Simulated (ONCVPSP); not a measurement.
# An ONCV potential for Ir, from input to tests

Do these settings give a usable potential? It is generated, then checked for transferability, scattering, ghosts and hardness.

Program: ONCVPSP 4.0.1.1 (patched build). Reference atom: PBE, scalar-relativistic, spherical and spin-unpolarised. All values are calculated.

## (1) Settings

The settings as typed:

```json
{
 "element": "iridium (Ir, Z = 77)",
 "type": "optimised norm-conserving Vanderbilt (ONCV)",
 "frozen core": "[Kr] 4d10 4f14",
 "valence charge": "17",
 "reference configuration": "5s2 5p6 5d7 (charge +2)",
 "partial waves": "5s: rc 1.35 bohr, ncon 4, nbas 9, qcut 8.2 1/bohr, 2 projectors, debl 0.6 Ha; 5p: rc 1.15 bohr, ncon 4, nbas 7, qcut 6.9 1/bohr, 2 projectors, debl 1.4 Ha; 5d: rc 2.05 bohr, ncon 4, nbas 9, qcut 6.3 1/bohr, 2 projectors, debl 1.5 Ha",
 "local potential": "polynomial inside 0.90 bohr (lpopt 5, dvloc0 6 Ha)",
 "core correction": "not asked for"
}
```

## (2) The generation run

File Ir.dat:

```
# ATOM AND REFERENCE CONFIGURATION
# atsym  z   nc   nv     iexc    psfile
  Ir 77.00   10    3        4      upf
#
#   n    l    f
    1    0    2.00
    2    0    2.00
    2    1    6.00
    3    0    2.00
    3    1    6.00
    3    2   10.00
    4    0    2.00
    4    1    6.00
    4    2   10.00
    4    3   14.00
    5    0    2.00
    5    1    6.00
    5    2    7.00
#
# PSEUDOPOTENTIAL AND OPTIMIZATION
# lmax
    2
#
#   l,   rc,      ep,       ncon, nbas, qcut
    0    1.35    0.00    4    9    8.20
    1    1.15    0.00    4    7    6.90
    2    2.05    0.00    4    9    6.30
#
# LOCAL POTENTIAL
# lloc, lpopt,  rc(5),   dvloc0
    4    5    0.90    6.00
#
# VANDERBILT-KLEINMAN-BYLANDER PROJECTORs
# l, nproj, debl
    0    2    0.60
    1    2    1.40
    2    2    1.50
#
# MODEL CORE CHARGE
# icmod, fcfact, rcfact
    0    0.00    0.00
#
# LOG DERIVATIVE ANALYSIS
# epsh1, epsh2, depsh
   -6.00    5.00    0.04
#
# OUTPUT GRID
# rlmax, drl
    6.00    0.01
#
# TEST CONFIGURATIONS
# ncnf
    4
# nvcnf
#   n    l    f
    4
    5    0    2.00
    5    1    6.00
    5    2    7.00
    6    0    2.00
#
    4
    5    0    2.00
    5    1    6.00
    5    2    7.00
    6    0    1.00
#
    3
    5    0    2.00
    5    1    6.00
    5    2    6.00
#
    4
    5    0    2.00
    5    1    6.00
    5    2    7.00
    6    0    1.50
#
```

The run is started by

```console
oncvpsp.x < Ir.dat > Ir.out
```

Output in Ir.out (without the consistency checks and plot data):

```text
ONCVPSP  (Optimized Norm-Conservinng Vanderbilt PSeudopotential)
scalar-relativistic version 4.0.1.1, modified

#   n    l    f        energy (Ha)
    1    0    2.00    -2.7987020E+03
    2    0    2.00    -4.9011425E+02
    2    1    6.00    -4.2581017E+02
    3    0    2.00    -1.1513187E+02
    3    1    6.00    -9.6332632E+01
    3    2   10.00    -7.5658962E+01
    4    0    2.00    -2.5072791E+01
    4    1    6.00    -1.8908483E+01
    4    2   10.00    -1.1342675E+01
    4    3   14.00    -2.9344968E+00
    5    0    2.00    -4.2507957E+00
    5    1    6.00    -2.6615352E+00
    5    2    7.00    -8.9701874E-01

Reference configufation results
  iterations    23
  all-electron total energy (Ha)   -1.78265445D+04

Begin loop to  construct optimized pseudo wave functions
and semi-local pseudopoentials for all angular momenta

WARNING wellstate: negative energy specified for n= 6 l=  0
WARNING scattering state with energy  0.25000000
WARNING will be used for the first projector

   Wellstate for l =  0  n =  7
     eigenvalue =   0.2500
     asymptotic potential =   0.7500
     half-point radius =  3.4031

Calculating optimized projector #   1

 for l=   0

    Fraction of norm inside rc  0.876789
    Optimizing pswf for qcut=   8.19 a_B^-1,  ecut=  33.52 Ha
    Residual kinetic energy error=  6.31D-05 Ha

    Energy error per electron        Cutoff
         Ha          eV             Ha
         0.01000     0.27211       22.80
         0.00100     0.02721       28.06
         0.00010     0.00272       32.65
         0.00001     0.00027      115.31

Calculating optimized projector #   2

 for l=   0

    Fraction of norm inside rc  0.030355
    Optimizing pswf for qcut=   8.19 a_B^-1,  ecut=  33.52 Ha
    Residual kinetic energy error=  2.97D-05 Ha

    Energy error per electron        Cutoff
         Ha          eV             Ha
         0.01000     0.27211       18.85
         0.00100     0.02721       25.68
         0.00010     0.00272       30.85
         0.00001     0.00027       46.25

WARNING wellstate: negative energy specified for n= 6 l=  1
WARNING scattering state with energy  0.25000000
WARNING will be used for the first projector

   Wellstate for l =  1  n =  7
     eigenvalue =   0.2500
     asymptotic potential =   0.7500
     half-point radius =  4.5306

Calculating optimized projector #   1

 for l=   1

    Fraction of norm inside rc  0.563842
    Optimizing pswf for qcut=   6.88 a_B^-1,  ecut=  23.70 Ha
    Residual kinetic energy error=  1.55D-02 Ha

    Energy error per electron        Cutoff
         Ha          eV             Ha
         0.01000     0.27211       26.88
         0.00100     0.02721       94.35
         0.00010     0.00272      113.55
         0.00001     0.00027      154.10

Calculating optimized projector #   2

 for l=   1

    Fraction of norm inside rc  0.030830
    Optimizing pswf for qcut=   6.88 a_B^-1,  ecut=  23.70 Ha
    Residual kinetic energy error=  2.23D-03 Ha

    Energy error per electron        Cutoff
         Ha          eV             Ha
         0.01000     0.27211        9.78
         0.00100     0.02721       27.60
         0.00010     0.00272       83.48
         0.00001     0.00027      147.83

   Wellstate for l =  2  n =  7
     eigenvalue =   0.6030
     asymptotic potential =   1.1030
     half-point radius =  5.0413

Calculating optimized projector #   1

 for l=   2

    Fraction of norm inside rc  0.780386
    Optimizing pswf for qcut=   6.30 a_B^-1,  ecut=  19.87 Ha
    Residual kinetic energy error=  2.58D-05 Ha

    Energy error per electron        Cutoff
         Ha          eV             Ha
         0.01000     0.27211       12.77
         0.00100     0.02721       15.78
         0.00010     0.00272       18.59
         0.00001     0.00027       32.25

Calculating optimized projector #   2

 for l=   2

    Fraction of norm inside rc  0.073835
    Optimizing pswf for qcut=   6.30 a_B^-1,  ecut=  19.87 Ha
    Residual kinetic energy error=  2.16D-05 Ha

    Energy error per electron        Cutoff
         Ha          eV             Ha
         0.01000     0.27211       11.45
         0.00100     0.02721       15.23
         0.00010     0.00272       18.28
         0.00001     0.00027       21.13

Construct Vanderbilt / Kleinmman-Bylander projectors

B matrix Hermiticity error, ll=   0
   1   2   -6.3598E-04

  Orthonormal projector coefficients  1.9627E+01  2.4523E+00

B matrix Hermiticity error, ll=   1
   1   2   -3.5963E-04

  Orthonormal projector coefficients  1.6081E+01  4.0350E+00

B matrix Hermiticity error, ll=   2
   1   2   -1.3346E-04

  Orthonormal projector coefficients -5.3879E+01  3.6911E+00

Pseudoatom total energy -103.703575

Diagnostic tests using Vanderbilt-Kleinman-Bylander pseudopotentials
  1 or more projectors used as specified by nproj input data

   l    rcore       rmatch      e in        delta e   norm test  slope test

   0   1.3506593   1.3916682  -4.2507957  -0.0000093   1.0002320   1.0002370
   0   1.3506593   1.3916682   0.2500000   0.0000468   1.0007693   1.0007693

   1   1.1561078   1.1912097  -2.6615352  -0.0000350   1.0002001   1.0002517
   1   1.1561078   1.1912097   0.2500000   0.0000066   1.0006013   1.0006013

   2   2.0530733   2.1154091  -0.8970187   0.0000100   1.0000647   1.0000941
   2   2.0530733   2.1154091   0.6029813   0.0000468   1.0003222   1.0003222

 Testing for bound ghosts
   n   l    E NL Schr. Eq   E Basis Diag.   E Cutoff

   1   0       -4.250805       -4.250802    191.87

   2   1       -2.661570       -2.660778    165.94

       2                      -43.975300    105.28  WARNING - GHOST(-)
   3   2       -0.897009       -0.896888    105.28

 Testing for highly-localized positive-energy ghosts
       l    <radius>/rc     E Basis Diag.   E Cutoff

       0        0.195674        1.935822    191.87  WARNING - GHOST(+)

       1        0.939212       13.156608    165.94  WARNING - GHOST(+)

Test configuration 0

   n   l     f        eae           eps        diff
   1   0  2.0000-2798.70196854
   2   0  2.0000 -490.11424978
   2   1  6.0000 -425.81016652
   3   0  2.0000 -115.13187023
   3   1  6.0000  -96.33263159
   3   2 10.0000  -75.65896240
   4   0  2.0000  -25.07279106
   4   1  6.0000  -18.90848291
   4   2 10.0000  -11.34267453
   4   3 14.0000   -2.93449682
   5   0  2.0000   -4.25079574   -4.25080508   -9.34D-06
   5   1  6.0000   -2.66153524   -2.66157022   -3.50D-05
   5   2  7.0000   -0.89701874   -0.89700869    1.00D-05

    Total energies and differences
      AE_ref= -1.78265445D+04  AE_tst= -1.78265445D+04  dif=  0.00D+00
      PS_ref= -1.03703575D+02  PS_tst= -1.03703575D+02  dif= -1.42D-13
      PSP excitation error=  1.42D-13

Test configuration 1

   n   l     f        eae           eps        diff
   1   0  2.0000-2798.04809588
   2   0  2.0000 -489.46589911
   2   1  6.0000 -425.16167727
   3   0  2.0000 -114.48286607
   3   1  6.0000  -95.68361679
   3   2 10.0000  -75.01033426
   4   0  2.0000  -24.42333224
   4   1  6.0000  -18.25911217
   4   2 10.0000  -10.69358011
   4   3 14.0000   -2.28550074
   5   0  2.0000   -3.60091853   -3.59999989    9.19D-04
   5   1  6.0000   -2.01014307   -2.00978714    3.56D-04
   5   2  7.0000   -0.26266829   -0.26265032    1.80D-05
   6   0  2.0000   -0.23267220   -0.23278139   -1.09D-04

    Total energies and differences
      AE_ref= -1.78265445D+04  AE_tst= -1.78275495D+04  dif= -1.01D+00
      PS_ref= -1.03703575D+02  PS_tst= -1.04709142D+02  dif= -1.01D+00
      PSP excitation error=  5.19D-04

Test configuration 2

   n   l     f        eae           eps        diff
   1   0  2.0000-2798.35470907
   2   0  2.0000 -489.77016094
   2   1  6.0000 -425.46599407
   3   0  2.0000 -114.78754322
   3   1  6.0000  -95.98829847
   3   2 10.0000  -75.31483082
   4   0  2.0000  -24.72827796
   4   1  6.0000  -18.56402584
   4   2 10.0000  -10.99838306
   4   3 14.0000   -2.59031417
   5   0  2.0000   -3.90655020   -3.90600569    5.45D-04
   5   1  6.0000   -2.31690693   -2.31670598    2.01D-04
   5   2  7.0000   -0.56312981   -0.56313661   -6.80D-06
   6   0  1.0000   -0.49856597   -0.49866088   -9.49D-05

    Total energies and differences
      AE_ref= -1.78265445D+04  AE_tst= -1.78271865D+04  dif= -6.42D-01
      PS_ref= -1.03703575D+02  PS_tst= -1.04345825D+02  dif= -6.42D-01
      PSP excitation error=  2.79D-04

Test configuration 3

   n   l     f        eae           eps        diff
   1   0  2.0000-2799.22383653
   2   0  2.0000 -490.63795303
   2   1  6.0000 -426.33388224
   3   0  2.0000 -115.65307094
   3   1  6.0000  -96.85382859
   3   2 10.0000  -76.18063118
   4   0  2.0000  -25.59267880
   4   1  6.0000  -19.42831770
   4   2 10.0000  -11.86248919
   4   3 14.0000   -3.45341320
   5   0  2.0000   -4.76140101   -4.76168868   -2.88D-04
   5   1  6.0000   -3.16226565   -3.16256809   -3.02D-04
   5   2  6.0000   -1.35549971   -1.35526720    2.33D-04

    Total energies and differences
      AE_ref= -1.78265445D+04  AE_tst= -1.78254221D+04  dif=  1.12D+00
      PS_ref= -1.03703575D+02  PS_tst= -1.02581094D+02  dif=  1.12D+00
      PSP excitation error= -1.04D-04

Test configuration 4

   n   l     f        eae           eps        diff
   1   0  2.0000-2798.19580708
   2   0  2.0000 -489.61253949
   2   1  6.0000 -425.30834167
   3   0  2.0000 -114.62973000
   3   1  6.0000  -95.83048279
   3   2 10.0000  -75.15711082
   4   0  2.0000  -24.57033758
   4   1  6.0000  -18.40610433
   4   2 10.0000  -10.84052368
   4   3 14.0000   -2.43246224
   5   0  2.0000   -3.74836260   -3.74760923    7.53D-04
   5   1  6.0000   -2.15821988   -2.15793209    2.88D-04
   5   2  7.0000   -0.40815441   -0.40815302    1.39D-06
   6   0  1.5000   -0.36201143   -0.36212020   -1.09D-04

    Total energies and differences
      AE_ref= -1.78265445D+04  AE_tst= -1.78274013D+04  dif= -8.57D-01
      PS_ref= -1.03703575D+02  PS_tst= -1.04560746D+02  dif= -8.57D-01
      PSP excitation error=  4.08D-04
```

Run time: 4.1 s. Hardware: 1 thread of Intel Xeon Platinum 8488C, shared host.

The projector energies used in the s channel were -4.251, 0.250 Ha; the program set a typed value aside. The projector energies used in the p channel were -2.662, 0.250 Ha; the program set a typed value aside.

All-electron and pseudo partial waves u(r) = r·R(r), from the program's wave files:

| r (bohr) | 5d AE | 5d PS | 5p AE | 5p PS |
| --- | --- | --- | --- | --- |
| 0.103 | 0.2678 | 0.0022 | 0.2634 | 0.0158 |
| 0.205 | -0.0225 | 0.0170 | 0.0919 | 0.0691 |
| 0.308 | -0.3569 | 0.0543 | -0.5140 | 0.1680 |
| 0.410 | -0.3760 | 0.1181 | -0.5090 | 0.3011 |
| 0.513 | -0.1848 | 0.2091 | -0.1090 | 0.4543 |
| 0.615 | 0.0727 | 0.3197 | 0.3540 | 0.6193 |
| 0.718 | 0.3207 | 0.4427 | 0.7276 | 0.7969 |
| 0.820 | 0.5215 | 0.5641 | 0.9631 | 0.9601 |
| 0.923 | 0.6715 | 0.6748 | 1.0786 | 1.0700 |
| 1.025 | 0.7711 | 0.7636 | 1.1007 | 1.0989 |
| 1.128 | 0.8305 | 0.8268 | 1.0603 | 1.0601 |
| 1.230 | 0.8571 | 0.8617 | 0.9831 | 0.9829 |
| 1.332 | 0.8597 | 0.8708 | 0.8870 | 0.8869 |
| 1.435 | 0.8447 | 0.8579 | 0.7835 | 0.7834 |
| 1.538 | 0.8174 | 0.8284 | 0.6815 | 0.6814 |
| 1.640 | 0.7821 | 0.7889 | 0.5867 | 0.5866 |
| 1.743 | 0.7413 | 0.7442 | 0.4997 | 0.4996 |
| 1.845 | 0.6981 | 0.6987 | 0.4230 | 0.4229 |
| 1.948 | 0.6531 | 0.6531 | 0.3553 | 0.3553 |
| 2.050 | 0.6085 | 0.6085 | 0.2975 | 0.2974 |
| 2.153 | 0.5643 | 0.5642 | 0.2475 | 0.2475 |
| 2.255 | 0.5218 | 0.5218 | 0.2056 | 0.2056 |
| 2.358 | 0.4808 | 0.4808 | 0.1699 | 0.1699 |
| 2.460 | 0.4422 | 0.4421 | 0.1403 | 0.1402 |
| 2.562 | 0.4057 | 0.4057 | 0.1155 | 0.1155 |
| 2.665 | 0.3712 | 0.3712 | 0.0948 | 0.0948 |

## (3) Transferability, from the output's test configurations

Excitation and ionisation energies from 5s2 5p6 5d7, with the error of the potential.

```tsv
valence configuration	charge	ΔE all-electron (eV)	error AE − PS (meV)
5s2 5p6 5d7 6s2	0	-27.349	+14
5s2 5p6 5d7 6s1	+1	-17.469	+7.6
5s2 5p6 5d6	+3	30.541	-2.8
5s2 5p6 5d7 6s1.5	+0.5	-23.314	+11
```

## (4) Logarithmic derivatives

Taken from the files of the generation run. The phase is arctan(r·R′/R) of the radial function R, unwrapped, with energies in Ha. A pole is an energy at which the radial function vanishes at the test radius. The pseudo phase is shifted by a multiple of π to meet the all-electron one at the reference energy. Levels narrower than the energy grid can be missing from the poles. The last column is the largest difference on the grid between −0.5 and +0.5 Ha.

| channel | radius (bohr) | reference (Ha) | poles AE | poles PS | window around the reference with phases within 0.05 rad (Ha) | largest difference near zero (rad) |
| --- | --- | --- | --- | --- | --- | --- |
| s | 1.37 | -4.25 | -2.90 | -2.90, 1.95 | below 1.8 | 0.000 |
| p | 1.17 | -2.66 | 2.11 | 2.11 | the whole range | 0.000 |
| d | 2.08 | -0.90 | -0.31 | -0.31 | the whole range | 0.000 |

Phases (rad) along the scan:

| E (Ha) | d AE | d PS | s AE | s PS |
| --- | --- | --- | --- | --- |
| -5.96 | 1.393 | 1.393 | 0.559 | 0.558 |
| -5.40 | 1.381 | 1.381 | -0.197 | -0.198 |
| -4.84 | 1.364 | 1.364 | -0.947 | -0.947 |
| -4.28 | 1.344 | 1.344 | -1.283 | -1.283 |
| -3.72 | 1.315 | 1.315 | -1.443 | -1.443 |
| -3.16 | 1.273 | 1.273 | -1.538 | -1.538 |
| -2.60 | 1.202 | 1.202 | -1.603 | -1.604 |
| -2.04 | 1.047 | 1.047 | -1.656 | -1.656 |
| -1.48 | 0.427 | 0.427 | -1.703 | -1.703 |
| -0.92 | -1.161 | -1.161 | -1.749 | -1.749 |
| -0.36 | -1.553 | -1.553 | -1.799 | -1.799 |
| 0.20 | -1.722 | -1.722 | -1.857 | -1.857 |
| 0.76 | -1.901 | -1.901 | -1.931 | -1.931 |
| 1.32 | -2.298 | -2.298 | -2.035 | -2.037 |
| 1.88 | -3.522 | -3.518 | -2.194 | -2.259 |
| 2.44 | -4.256 | -4.253 | -2.462 | -5.583 |
| 3.00 | -4.473 | -4.470 | -2.917 | -6.033 |
| 3.56 | -4.572 | -4.569 | -3.489 | -6.606 |
| 4.12 | -4.632 | -4.628 | -3.915 | -7.041 |
| 4.68 | -4.676 | -4.670 | -4.161 | -7.294 |

## (5) Plane-wave cutoff and ghosts

From the same output: the cutoffs (Ha) at which the residual kinetic energy of the hardest occupied pseudo-wave falls to 1 and 0.1 mHa per electron are 94 Ha and 114 Ha.

The program's own ghost test: GHOST(-) flagged for d at -1196.6 eV; GHOST(+) flagged for s at 52.7 eV, p at 358.0 eV.

Cutoff (Ha) at which the first wave of each channel reaches a given error (Ha per electron):

| error | s | p | d |
| --- | --- | --- | --- |
| 1.0e-02 | 22.8 | 26.9 | 12.8 |
| 3.2e-03 | 25.6 | 68.6 | 14.4 |
| 1.0e-03 | 28.1 | 94.3 | 15.8 |
| 3.2e-04 | 30.1 | 105.5 | 17.1 |
| 1.0e-04 | 32.6 | 113.5 | 18.6 |
| 3.2e-05 | 50.6 | 122.5 | 20.3 |
| 1.0e-05 | 115.3 | 154.1 | 32.3 |

## (6) Results

| quantity | value |
| --- | --- |
| cutoffs for 1 and 0.1 mHa per electron, occupied waves | 94 Ha and 114 Ha |
| bound ghosts | d at -1196.63 eV |
| GHOST(+) flags | s at 53 eV, p at 358 eV |
| largest test error (AE − PS) | +14 meV, for 5s2 5p6 5d7 6s2 |
| largest phase difference near zero energy, channels read | 0.000 rad |
| projector energies reset by the program | s: -4.251, 0.250 Ha; p: -2.662, 0.250 Ha |

**Reading.** It has a bound ghost (d), a state that the atom doesn't have, and that rules the file out. By total energies transferability is good: the largest error is 14 meV on 27.3 eV, for 5s2 5p6 5d7 6s2. Atomic tests can pass in spite of a ghost, since they solve only for the levels asked. It counts as very hard, with 94 Ha needed at the looser tolerance. At the looser tolerance the 5p wave is the slowest; 5s needs 28 Ha. Near zero energy the phases of the channels with partial waves agree within 0.001 rad. The pseudo curves have a pole with no partner nearby in the atom's: s at 1.95 Ha. At positive energy that is a spurious or a displaced resonance. The program also flags highly localised states, GHOST(+) (s, p). 
